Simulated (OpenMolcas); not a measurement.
# Er³⁺ with 6 ligands (oxide): CASSCF levels and susceptibility

Which state of Er³⁺ lies lowest among these ligands, how large is the field, and what χT follows?

The numbers are computed with OpenMolcas 26.06 (state-averaged CASSCF, spin-orbit coupling by RASSI with atomic mean-field integrals), except any that are marked as measured or tabulated.

**1. Starting point**

```
Species                           : Er³⁺ (erbium, Z = 68, 65 electrons)
Basis                             : ANO-RCC-VDZP [7s6p4d2f1g], 152 functions with the ligands
Scalar Hamiltonian                : DKH2, point nucleus
Inactive shells                   : 1s 2s 2p 3s 3p 3d 4s 4p 4d 5s 5p of the metal, and all ligand shells
Active space                      : 11 electrons in 7 orbitals (4f)
Some configurations of this space : 4f11
Orbitals                          : optimised for the highest spin of each parity, averaged over all roots
```

Outer shells as boxes (Hund's rule):

4f11
```
4f [↑↓][↑↓][↑↓][↑↓][↑ ][↑ ][↑ ]
```

Er³⁺ is taken with 6 ligands (oxide) in trigonal prism coordination (D3h) at 2.32 Å, a polar angle of 46.6° against the regular 49.1°. A charge of +1.5 e stands 2.6 Å behind each ligand. Ligand basis ANO-RCC-VDZP. The distances are assumed, not relaxed.

```xyz
7

Er    0.0000    0.0000    0.0000
O     1.6869    0.0000    1.5927
O    -0.8435    1.4609    1.5927
O    -0.8435   -1.4609    1.5927
O     1.6869    0.0000   -1.5927
O    -0.8435    1.4609   -1.5927
O    -0.8435   -1.4609   -1.5927
```

Each step is its own input file, run in one work folder so that later steps find the files of earlier ones. Labels, J, g values, rates, χT and fits are worked out afterwards by a script from the matrices that RASSI stores.

**2. GATEWAY and SEWARD: basis and integrals**

a.inp

```
&GATEWAY
Coord
7

Er 0.0 0.0 0.0
O 1.686905 0.000000 1.592719
O -0.843452 1.460902 1.592719
O -0.843452 -1.460902 1.592719
O 1.686905 0.000000 -1.592719
O -0.843452 1.460902 -1.592719
O -0.843452 -1.460902 -1.592719
Basis=Er.ANO-RCC-VDZP,O.ANO-RCC-VDZP
Group=NoSym
NoMove
AngMom=0.0 0.0 0.0
AMFI
RICD
XField
6 Angstrom 0
3.577402 0.000000 3.377662 1.500000
-1.788700 3.098120 3.377663 1.500000
-1.788700 -3.098120 3.377663 1.500000
3.577402 0.000000 -3.377662 1.500000
-1.788700 3.098120 -3.377663 1.500000
-1.788700 -3.098120 -3.377663 1.500000
&SEWARD
```

Launch:

```console
> OMP_NUM_THREADS=1 MOLCAS_MEM=2457 MOLCAS_PROJECT=a pymolcas a.inp > a.log
```

Log:

```text
Basis set label: ER.ANO-RCC...7S6P4D2F1G.

      Electronic valence basis set:
      ------------------
      Associated Effective Charge  68.000000 au
      Associated Actual Charge     68.000000 au
      Nuclear Model: Point charge

      Shell  nPrim  nBasis  Cartesian Spherical Contaminant
         s      25       7        X
         p      22       6        X
         d      15       4                 X
         f      11       2                 X
         g       4       1                 X
                  Relativistic Douglas-Kroll-Hess integrals:
                    - DKH order of Hamiltonian: 2
                    - DKH order of Properties : 0
                  Atomic mean-field integrals
```

**3. CASSCF: quartets, 35 roots**

a.inp

```
&RASSCF
FileOrb=start.orb
Symmetry=1
Spin=4
nActEl=11 0 0
Inactive=57
Ras2=7
CIRoot=35 35 1
SDav=35
CIMx=300
Iter=150 100
PrWF=0.3
OrbListing=Nothing
MaxOrb=0
LevShft=1.0
>>> COPY $Project.JobIph JOB001
```

Launch:

```console
> OMP_NUM_THREADS=1 MOLCAS_MEM=2457 MOLCAS_PROJECT=a pymolcas a.inp > a.log
```

start.orb holds start orbitals that the driver prepared beforehand, or those of the step before.

Log (excerpt; [...] marks lines left out):

```text
[...]
      Number of active orbitals                  7
[...]
      Spin quantum number                      1.5
[...]
      Active orbitals                            7
[...]
      Number of CSFs                            35
      Number of root(s) required                35
[...]
      Convergence after 26 iterations
[...]
      Natural orbitals and occupation numbers for root  1
      sym 1:   1.725463   1.323944   1.836748   1.210362   1.836748   1.323944   1.742791
      Natural orbitals and occupation numbers for root  2
      sym 1:   1.963160   1.401063   1.596280   1.403720   1.772726   1.227275   1.635777
      Natural orbitals and occupation numbers for root  3
      sym 1:   1.785804   1.418305   1.966007   1.214197   1.605267   1.581695   1.428726
::    RASSCF root number  1 Total energy: -13527.52668353
::    RASSCF root number  2 Total energy: -13527.52657918
::    RASSCF root number  3 Total energy: -13527.52657918
[...]
::    RASSCF root number 27 Total energy: -13527.39573562
::    RASSCF root number 28 Total energy: -13527.39570570
::    RASSCF root number 29 Total energy: -13527.39570570
::    RASSCF root number 30 Total energy: -13527.39540954
```

**4. CASSCF: doublets, 112 roots**

a.inp

```
&RASSCF
FileOrb=start.orb
Symmetry=1
Spin=2
nActEl=11 0 0
Inactive=57
Ras2=7
CIRoot=112 112 1
SDav=112
CIMx=300
Iter=150 100
PrWF=0.3
OrbListing=Nothing
MaxOrb=0
CIOnly
LevShft=1.0
>>> COPY $Project.JobIph JOB002
```

Log (excerpt; [...] marks lines left out):

```text
[...]
      Number of active orbitals                  7
[...]
      Spin quantum number                      0.5
[...]
      Active orbitals                            7
[...]
      Number of CSFs                           112
      Number of root(s) required               112
[...]
      Natural orbitals and occupation numbers for root  1
      sym 1:   1.612463   1.614721   1.539677   1.583255   1.539679   1.553965   1.556239
      Natural orbitals and occupation numbers for root  2
      sym 1:   1.612463   1.553965   1.539679   1.583255   1.539677   1.556239   1.614721
      Natural orbitals and occupation numbers for root  3
      sym 1:   1.587305   1.568938   1.598208   1.486322   1.599536   1.568920   1.590770
::    RASSCF root number  1 Total energy: -13527.44500006
::    RASSCF root number  2 Total energy: -13527.44500006
::    RASSCF root number  3 Total energy: -13527.44492557
[...]
::    RASSCF root number 27 Total energy: -13527.40427706
::    RASSCF root number 28 Total energy: -13527.40331112
::    RASSCF root number 29 Total energy: -13527.40331112
::    RASSCF root number 30 Total energy: -13527.40230929
```

CIOnly: the orbitals of an earlier block are kept, and only the CI is solved.

**5. State interaction with spin-orbit coupling**

a.inp

```
&RASSI
NrOfJobIphs=2 30 35
1 2 3 4 5 6 7 8 9 10 11 12 13 14 15 16 17 18 19 20 21 22 23 24 25 26 27
28 29 30
1 2 3 4 5 6 7 8 9 10 11 12 13 14 15 16 17 18 19 20 21 22 23 24 25 26 27
28 29 30 31 32 33 34 35
IphNames
JOB001
JOB002
EJob
SpinOrbit
DIPRint=1.0
SOCoupling=1000.0
Subsets=2
Property=9
'ANGMOM' 1 'ANGMOM' 2 'ANGMOM' 3 'MLTPL  1' 1 'MLTPL  1' 2 'MLTPL  1' 3
'AMFI' 1 'AMFI' 2 'AMFI' 3
SOProperty=3
'ANGMOM' 1 'ANGMOM' 2 'ANGMOM' 3
```

Log:

```text
SPIN-FREE ENERGIES:
  (Shifted by EMIN (a.u.) =     -13527.5266835328)

 SF State       Relative EMIN(au)   Rel lowest level(eV)    D:o, cm**(-1)

     1             0.0000000000        0.0000000000              0.0000
     2             0.0001043490        0.0028394823             22.9020
     3             0.0001043496        0.0028394979             22.9021
     4             0.0004185007        0.0113879855             91.8503
     5             0.0004185007        0.0113879855             91.8503
     6             0.0008647306        0.0235305180            189.7864
     7             0.0009949314        0.0270734616            218.3622
     8             0.0015385706        0.0418666381            337.6772
     9             0.0015385706        0.0418666381            337.6772
    10             0.0017561109        0.0477862107            385.4218
    11             0.0017567547        0.0478037298            385.5631
    12             0.0019965762        0.0543296067            438.1978
    13             0.0019965762        0.0543296067            438.1978
    31             0.0816834126        2.2227188911          17927.4369
    32             0.0816834126        2.2227188911          17927.4369
    33             0.0817579056        2.2247459489          17943.7862
    34             0.0817579056        2.2247459489          17943.7862
    14             0.0818404416        2.2269918658          17961.9007
    15             0.0819067647        2.2287966094          17976.4570
    35             0.0819078149        2.2288251881          17976.6875
    36             0.0819098305        2.2288800346          17977.1299
    37             0.0820886064        2.2337447743          18016.3666
    38             0.0820886064        2.2337447743          18016.3666
    39             0.0822298269        2.2375875809          18047.3609
    40             0.0822298269        2.2375875809          18047.3609
    41             0.0822821833        2.2390122714          18058.8519
    16             0.0833906744        2.2691758493          18302.1375
    18             0.0837521586        2.2790123368          18381.4741
    17             0.0837521586        2.2790123368          18381.4741
    19             0.0839766435        2.2851208821          18430.7429
    20             0.0840587161        2.2873541906          18448.7557
    21             0.0840587177        2.2873542352          18448.7561
    42             0.1077319748        2.9315363780          23644.4355
    43             0.1077319748        2.9315363780          23644.4355
    44             0.1083661676        2.9487936439          23783.6247
    45             0.1083756042        2.9490504262          23785.6958
    46             0.1091070621        2.9689544077          23946.2322
    47             0.1091070621        2.9689544077          23946.2322
    48             0.1096553619        2.9838744064          24066.5701
    49             0.1096553626        2.9838744264          24066.5703
Eigenvalues of complex Hamiltonian:
   -----------------------------------
  (Shifted by EMIN (a.u.) =     -13527.5266835328)

 SO State       Relative EMIN(au)   Rel lowest level(eV)    D:o, cm**(-1)

     1            -0.0367590913        0.0000000000              0.0000
     2            -0.0367590913        0.0000000000              0.0000
     3            -0.0366236100        0.0036866335             29.7347
     4            -0.0366236100        0.0036866335             29.7347
     5            -0.0363592564        0.0108800630             87.7536
     6            -0.0363592564        0.0108800630             87.7536
     7            -0.0359661126        0.0215780492            174.0387
     8            -0.0359661126        0.0215780492            174.0387
     9            -0.0355114183        0.0339509140            273.8326
    10            -0.0355114183        0.0339509140            273.8326
    11            -0.0350668052        0.0460494516            371.4139
    12            -0.0350668052        0.0460494516            371.4139
    13            -0.0349799790        0.0484121133            390.4700
    14            -0.0349799790        0.0484121133            390.4700
    15            -0.0347980282        0.0533632462            430.4036
    16            -0.0347980282        0.0533632462            430.4036
    17            -0.0063948624        0.8262527615           6664.1780
    18            -0.0063948624        0.8262527615           6664.1780
    19            -0.0062385957        0.8305049949           6698.4745
    20            -0.0062385957        0.8305049949           6698.4745
    21            -0.0059414326        0.8385912157           6763.6943
    22            -0.0059414326        0.8385912157           6763.6943
    23            -0.0055346945        0.8496591228           6852.9630
    24            -0.0055346945        0.8496591228           6852.9630
    25            -0.0050911669        0.8617281220           6950.3060
    26            -0.0050911669        0.8617281220           6950.3060
    27            -0.0047497568        0.8710183660           7025.2369
    28            -0.0047497568        0.8710183660           7025.2369
    29            -0.0047134311        0.8720068366           7033.2095
    30            -0.0047134311        0.8720068366           7033.2095
    31             0.0125066030        1.3405878372          10812.5701
    32             0.0125066030        1.3405878372          10812.5701
    33             0.0126701494        1.3450381615          10848.4644
    34             0.0126701494        1.3450381615          10848.4644
    35             0.0129688975        1.3531675112          10914.0320
    36             0.0129688975        1.3531675112          10914.0320
    37             0.0133500453        1.3635390721          10997.6843
    38             0.0133500453        1.3635390721          10997.6843
    39             0.0137015846        1.3731049419          11074.8382
    40             0.0137015846        1.3731049419          11074.8382
    41             0.0138748643        1.3778201241          11112.8687
Weights of the five most important spin-orbit-free states for each spin-orbit state.

 SO State  Total energy (au)           Spin-free states, spin, and weights
 -------------------------------------------------------------------------------------------------------
    1        -0.036759       1 1.5  0.4214    2 1.5  0.2403    3 1.5  0.2403    4 1.5  0.0374    5 1.5  0.0374
    2        -0.036759       1 1.5  0.4214    2 1.5  0.2403    3 1.5  0.2403    4 1.5  0.0374    5 1.5  0.0374
    3        -0.036624       3 1.5  0.2323    2 1.5  0.2323    1 1.5  0.1839    4 1.5  0.1430    5 1.5  0.1430
    4        -0.036624       3 1.5  0.2323    2 1.5  0.2323    1 1.5  0.1839    4 1.5  0.1430    5 1.5  0.1430
    5        -0.036359       5 1.5  0.2420    4 1.5  0.2420    6 1.5  0.1406    3 1.5  0.1308    2 1.5  0.1308
    6        -0.036359       5 1.5  0.2420    4 1.5  0.2420    6 1.5  0.1406    3 1.5  0.1308    2 1.5  0.1308
    7        -0.035966       7 1.5  0.2665    6 1.5  0.1988    4 1.5  0.1807    5 1.5  0.1807    8 1.5  0.0696
    8        -0.035966       7 1.5  0.2665    6 1.5  0.1988    4 1.5  0.1807    5 1.5  0.1807    8 1.5  0.0696
    9        -0.035511       7 1.5  0.2454    6 1.5  0.2369    9 1.5  0.2089    8 1.5  0.2089   12 1.5  0.0372
   10        -0.035511       7 1.5  0.2454    6 1.5  0.2369    9 1.5  0.2089    8 1.5  0.2089   12 1.5  0.0372
   11        -0.035067       9 1.5  0.3092    8 1.5  0.3092   12 1.5  0.1650   13 1.5  0.1650   10 1.5  0.0140
   12        -0.035067       9 1.5  0.3092    8 1.5  0.3092   12 1.5  0.1650   13 1.5  0.1650   10 1.5  0.0140
```

These steps: 79 s of run time, 1 thread of Arm Neoverse V2, shared host.

States without spin-orbit coupling:

```csv
state,degeneracy,E (cm-1)
4A1,1,0
4E,2,23
4E,2,92
4A1,1,190
4A2,1,218
4E,2,338
quartet,2,385
4E,2,438
2E,2,17927
2E,2,17944
4A1,1,17962
4A2,1,17976
2A2,1,17977
2A1,1,17977
2E,2,18016
2E,2,18047
2A2,1,18059
4A1,1,18302
4E,2,18381
4A2,1,18431
4E,2,18449
2E,2,23644
2A2,1,23784
2A1,1,23786
```

With spin-orbit coupling:

```
E (cm-1)  Degeneracy  Label  2S+1                g
     0.0           2   E1/2     4   1.20 9.56 9.56
    29.7           2   E3/2     4   0.00 0.00 3.59
    87.8           2   E1/2     4   1.95 1.95 5.84
   174.0           2   E1/2     4   1.95 1.95 8.23
   273.8           2   E3/2     4  0.00 0.00 10.77
   371.4           2   E1/2     4  0.01 0.01 13.16
   390.5           2   E3/2     4  0.00 0.00 17.93
   430.4           2   E1/2     4  0.02 0.02 15.53
    6664           2   E1/2     4   1.12 7.74 7.74
    6698           2   E3/2     4   0.00 0.00 3.35
    6764           2   E1/2     4   0.49 0.49 5.56
    6853           2   E1/2     4   0.48 0.48 7.76
    6950           2   E3/2     4   0.00 0.00 9.95
    7025           2   E1/2     4  0.04 0.04 12.13
    7033           2   E1/2     4  0.04 0.04 14.36
   10813           2   E1/2     4   0.98 5.88 5.88
   10848           2   E3/2     4   0.00 0.00 2.94
   10914           2   E1/2     4   0.13 0.13 4.88
   10998           2   E1/2     4   0.12 0.12 6.81
   11075           2   E3/2     4   0.00 0.00 8.74
   11113           2   E1/2     4  0.00 0.00 10.77
   13484           2   E1/2     4   0.77 3.93 3.93
   13528           2   E3/2     4   0.00 0.00 2.31
   13615           2   E1/2     4   0.51 0.51 3.84
```

The table of states holds 24 of 41 computed; the rest, higher up, is left out. Labels of spin-orbit levels are those of the rotation subgroup (D3 for D3h). Principal g values are given for doublets only; a zero marks a field direction without first-order Zeeman splitting.

Powder χT (cm³ K/mol): 6.29 at 2 K, 7.07 at 5 K, 8.26 at 10 K, 9.60 at 20 K, 10.66 at 50 K, 11.05 at 100 K, 11.20 at 150 K, 11.27 at 200 K, 11.31 at 250 K, 11.33 at 300 K.

The orbitals of the open shell are 100 to 100 % metal; the Mulliken charge of the metal is +1.90 e.

Stevens parameters of the J = 15/2 multiplet, 430 cm⁻¹ wide (cm⁻¹): B20 = 2.604e+00, B40 = -5.750e-03, B60 = -9.367e-06, B66 = -8.511e-05.

**6. What came out**

| quantity | value |
| --- | --- |
| method | CASSCF |
| spin-free ground state | 4A1, 1-fold in its orbital part |
| first state of the same spin within the active space | 4E at 22.9 cm⁻¹ |
| lowest level | 2-fold E1/2, g = 1.20, 9.56, 9.56 |
| next level | 29.7 cm⁻¹ |
| χT at 300 K | 11.33 cm³ K/mol |
| effective moment at 300 K | 9.52 μB |

**Reading.** The spin-free ground state (4A1) is 1-fold and keeps the highest spin of the shell. The doublets rest on orbitals optimised for another spin in at least one step, which raises them against the optimised states. Not all states of the active space went into the spin-orbit step. High states of lower spin are left out of the spin-orbit mixing, and CASSCF puts spin-flip levels too high. Bare point charges leave oxide and sulfide ligands too diffuse, so the field comes out too small.
